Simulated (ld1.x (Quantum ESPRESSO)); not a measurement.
**Th: generating and testing a TM potential**

Aim: build the potential from the settings below, then test how well it stands in for the atom: other configurations, scattering, ghost states and the plane-wave cutoff that it needs.

Method: ld1.x (Quantum ESPRESSO) 7.5, PBE, scalar-relativistic.

## Step 1: Settings

The settings as typed:

```json
{
  "element": "thorium (Th, Z = 90)",
  "type": "norm-conserving Troullier–Martins (Kleinman–Bylander form)",
  "frozen core": "[Xe] 4f14 5d10",
  "valence charge": "12",
  "reference configuration": "5f0 6s2 6p6 6d2 7s1.75 7p0.25",
  "partial waves": "6p (bound): rc 3.15 bohr; 6d (bound): rc 3.85 bohr; 5f (bound, empty): rc 2.10 bohr; 6s (bound): rc 2.80 bohr",
  "occupied shells without a wave": "7p, 7s",
  "local potential": "the s channel",
  "core correction": "Bessel-smoothed model core, default radius (core density twice the valence density)"
}
```

The nodes and maxima of the atom's own shells, from an earlier all-electron run, set the scale for the radii.

All-electron outer shells of the reference configuration (PBE, scalar-relativistic, ld1.x):

```csv
shell,level (eV),outermost node (bohr),outermost maximum (bohr)
5p,-190.91,0.42,0.73
5d,-91.24,0.44,0.83
6s,-46.23,0.81,1.42
6p,-23.67,0.93,1.67
7s,-4.63,1.82,3.49
5f,-4.14,0.46,1.15
6d,-3.36,1.12,2.43
7p,-1.42,2.27,4.89
```

## Step 2: Generation

Contents of Th.in:

```
 &input
   title='Th', zed=90., rel=1, dft='PBE', iswitch=3,
   config='[Rn] 5f0 6d2 7s1.75 7p0.25',
   nld=4, rlderiv=4.20, eminld=-5.0, emaxld=5.0, deld=0.02
 /
 &inputp
   pseudotype=2, tm=.true., lloc=0,
   nlcc=.true., new_core_ps=.true.,
   file_pseudopw='Th.UPF', file_wfcaegen='ae.wfc', file_wfcncgen='nc.wfc', file_beta='beta', file_chi='chi'
 /
4
6P  2  1   6.00   0.00  3.15  3.15  0.0
6D  3  2   2.00   0.00  3.85  3.85  0.0
5F  4  3   0.00   0.00  2.10  2.10  0.0
6S  1  0   2.00   0.00  2.80  2.80  0.0
 &test
   configts(1)='5f0 6s2 6p6 6d2 7s1.75 7p0.25'
 /
```

Launch:

```console
$ ld1.x < Th.in > Th.out
```

The output, Th.out (without the banner and most projector matrices):

```text
     Program LD1 v.7.5
     --------------------------- All-electron run ----------------------------

     Th
     scalar relativistic calculation

     atomic number is 90.00
     dft =PBE   lsd =0 sic =0 latt =0  beta=0.20 tr2=1.0E-14
     Exchange-correlation= PBE
                           (   1   4   3   4   0   0   0)
     mesh =1289 r(mesh) =  99.50325 a.u. xmin = -7.00 dx = 0.01250
     1 Ry =  13.60569312 eV, c = 137.03599908

     n l     nl                  e(Ry)          e(Ha)          e(eV)
     1 0     1S 1( 2.00)     -8089.5687     -4044.7843   -110064.1892
     2 0     2S 1( 2.00)     -1500.0805      -750.0403    -20409.6356
     2 1     2P 1( 6.00)     -1254.6494      -627.3247    -17070.3743
     3 0     3S 1( 2.00)      -375.9874      -187.9937     -5115.5694
     3 1     3P 1( 6.00)      -307.4985      -153.7492     -4183.7296
     4 0     4S 1( 2.00)       -94.5560       -47.2780     -1286.4998
     4 1     4P 1( 6.00)       -72.1752       -36.0876      -981.9931
     3 2     3D 1(10.00)      -246.2519      -123.1260     -3350.4282
     5 0     5S 1( 2.00)       -20.8452       -10.4226      -283.6128
     5 1     5P 1( 6.00)       -14.0318        -7.0159      -190.9118
     4 2     4D 1(10.00)       -49.0231       -24.5116      -666.9934
     6 0     6S 1( 2.00)        -3.3980        -1.6990       -46.2315
     5 2     5D 1(10.00)        -6.7061        -3.3530       -91.2407
     4 3     4F 1(14.00)       -24.2365       -12.1182      -329.7539
     6 1     6P 1( 6.00)        -1.7396        -0.8698       -23.6684
     5 3     5F 1( 0.00)        -0.3043        -0.1522        -4.1408
     6 2     6D 1( 2.00)        -0.2466        -0.1233        -3.3548
     7 0     7S 1( 1.75)        -0.3400        -0.1700        -4.6265
     7 1     7P 1( 0.25)        -0.1041        -0.0521        -1.4169

     final scf error:  4.5E-15 reached in  25 iterations

     Etot =  -52895.174827 Ry,  -26447.587413 Ha, -719675.516382 eV

     Ekin =   61732.227062 Ry,   30866.113531 Ha,  839909.737211 eV
     Encl = -133466.440937 Ry,  -66733.220468 Ha,-1815903.437603 eV
     Eh   =   19745.896553 Ry,    9872.948277 Ha,  268656.608943 eV
     Exc  =    -906.857506 Ry,    -453.428753 Ha,  -12338.424932 eV

     normalization and overlap integrals

     s(1S/1S) =  1.000000  <r> =   0.0141  <r2> =    0.0003  r(max) =   0.0084
     s(2S/2S) =  1.000000  <r> =   0.0592  <r2> =    0.0042  r(max) =   0.0498
     s(2P/2P) =  1.000000  <r> =   0.0549  <r2> =    0.0037  r(max) =   0.0423
     s(3S/3S) =  1.000000  <r> =   0.1527  <r2> =    0.0267  r(max) =   0.1405
     s(3P/3P) =  1.000000  <r> =   0.1565  <r2> =    0.0284  r(max) =   0.1441
     s(4S/4S) =  1.000000  <r> =   0.3316  <r2> =    0.1240  r(max) =   0.3167
     s(4P/4P) =  1.000000  <r> =   0.3565  <r2> =    0.1442  r(max) =   0.3371
     s(3D/3D) =  1.000000  <r> =   0.1422  <r2> =    0.0236  r(max) =   0.1165
     s(5S/5S) =  1.000000  <r> =   0.6972  <r2> =    0.5430  r(max) =   0.6621
     s(5P/5P) =  1.000000  <r> =   0.7848  <r2> =    0.6909  r(max) =   0.7318
     s(4D/4D) =  1.000000  <r> =   0.3707  <r2> =    0.1581  r(max) =   0.3371
     s(6S/6S) =  1.000000  <r> =   1.5340  <r2> =    2.6260  r(max) =   1.4193
     s(5D/5D) =  1.000000  <r> =   0.9286  <r2> =    0.9792  r(max) =   0.8292
     s(4F/4F) =  1.000000  <r> =   0.3702  <r2> =    0.1610  r(max) =   0.2975
     s(6P/6P) =  1.000000  <r> =   1.8763  <r2> =    3.9562  r(max) =   1.6698
     s(5F/5F) =  1.000000  <r> =   1.5967  <r2> =    3.1944  r(max) =   1.1476
     s(6D/6D) =  1.000000  <r> =   3.1210  <r2> =   11.4972  r(max) =   2.4295
     s(7S/7S) =  1.000000  <r> =   4.0434  <r2> =   18.4423  r(max) =   3.4910
     s(7P/7P) =  1.000000  <r> =   5.9449  <r2> =   40.5803  r(max) =   4.8924

     ------------------------ End of All-electron run ------------------------

     --------------------- Generating NC pseudopotential ---------------------

      Generating local pot.: lloc=0, matching radius rcloc =   2.8000

      Computing core charge for nlcc:

       r > 1.25 : true rho core
      Core charge pseudized with two Bessel functions
      Integrated core pseudo-charge :  26.94

      Wfc   6P  rcut= 3.159  Using Troullier-Martins method

      Wfc   6D  rcut= 3.858  Using Troullier-Martins method

      Wfc   5F  rcut= 2.117  Using Troullier-Martins method

     ------------------- End of pseudopotential generation -------------------

     [... the all-electron block is printed once more ...]


     Computing logarithmic derivative in   4.18480

       Warning: n=2, l=1 expected 0 nodes, found 1
       Setting wfc to zero for this iteration
       (This warning will only be printed once per wavefunction)

     Computing logarithmic derivative in   4.18480
     Computing the partial wave expansion
       no projector for channel:   0
     R is outside the sphere for l=    1 j= 0.00
     R is outside the sphere for l=    2 j= 0.00
     R is outside the sphere for l=    3 j= 0.00

     ---------------------- Testing the pseudopotential ----------------------

     Th
     scalar relativistic calculation

     atomic number is 90.00   valence charge is 12.00
     dft =PBE   lsd =0 sic =0 latt =0  beta=0.20 tr2=1.0E-14
     mesh =1289 r(mesh) =  99.50325 xmin = -7.00 dx = 0.01250

     n l     nl             e AE (Ry)        e PS (Ry)    De AE-PS (Ry)
     4 3     5F   1( 0.00)       -0.30434       -0.09130       -0.21304  !
     1 0     6S   1( 2.00)       -3.39795       -3.09169       -0.30627  !
     2 1     6P   1( 6.00)       -1.73960       -1.45664       -0.28296  !
     3 2     6D   1( 2.00)       -0.24657       -0.04868       -0.19789  !
     2 0     7S   1( 1.75)       -0.34004       -0.37553        0.03549  !
     3 1     7P   1( 0.25)       -0.10414       -0.02357       -0.08057  !

     eps = 6.6E-15  iter = 31

     Etot =  -52895.174827 Ry,  -26447.587413 Ha, -719675.516382 eV
     Etotps =  -136.104990 Ry,     -68.052495 Ha,   -1851.802721 eV

     Ekin =      15.495300 Ry,       7.747650 Ha,     210.824293 eV
     Encl =    -133.331453 Ry,     -66.665727 Ha,   -1814.066837 eV
     Ehrt =      57.036828 Ry,      28.518414 Ha,     776.025583 eV
     Ecxc =     -78.191199 Ry,     -39.095600 Ha,   -1063.845463 eV
     (Ecc =     -65.047201 Ry,     -32.523601 Ha,    -885.012257 eV)
     Epseu=       2.885535 Ry,       1.442767 Ha,      39.259703 eV

     ---------------------- End of pseudopotential test ----------------------
```

Wall time 3.2 s (1 thread, shared host). This counts the later configuration tests of the new file too.

All-electron and pseudo partial waves u(r) = r·R(r), from the program's wave files:

| r (bohr) | 6d AE | 6d PS |
| --- | --- | --- |
| 0.192 | 0.0809 | 0.0016 |
| 0.385 | 0.0771 | 0.0126 |
| 0.578 | -0.2175 | 0.0403 |
| 0.770 | -0.2831 | 0.0883 |
| 0.962 | -0.1608 | 0.1562 |
| 1.155 | 0.0307 | 0.2397 |
| 1.348 | 0.2183 | 0.3302 |
| 1.540 | 0.3714 | 0.4179 |
| 1.732 | 0.4837 | 0.4947 |
| 1.925 | 0.5583 | 0.5548 |
| 2.118 | 0.6013 | 0.5950 |
| 2.310 | 0.6198 | 0.6153 |
| 2.502 | 0.6208 | 0.6188 |
| 2.695 | 0.6095 | 0.6090 |
| 2.888 | 0.5898 | 0.5900 |
| 3.080 | 0.5650 | 0.5652 |
| 3.272 | 0.5369 | 0.5370 |
| 3.465 | 0.5070 | 0.5070 |
| 3.658 | 0.4763 | 0.4763 |
| 3.850 | 0.4457 | 0.4457 |
| 4.043 | 0.4155 | 0.4155 |
| 4.235 | 0.3863 | 0.3863 |
| 4.428 | 0.3579 | 0.3579 |
| 4.620 | 0.3310 | 0.3310 |
| 4.812 | 0.3055 | 0.3055 |
| 5.005 | 0.2812 | 0.2812 |

[end of part 1 of 2]
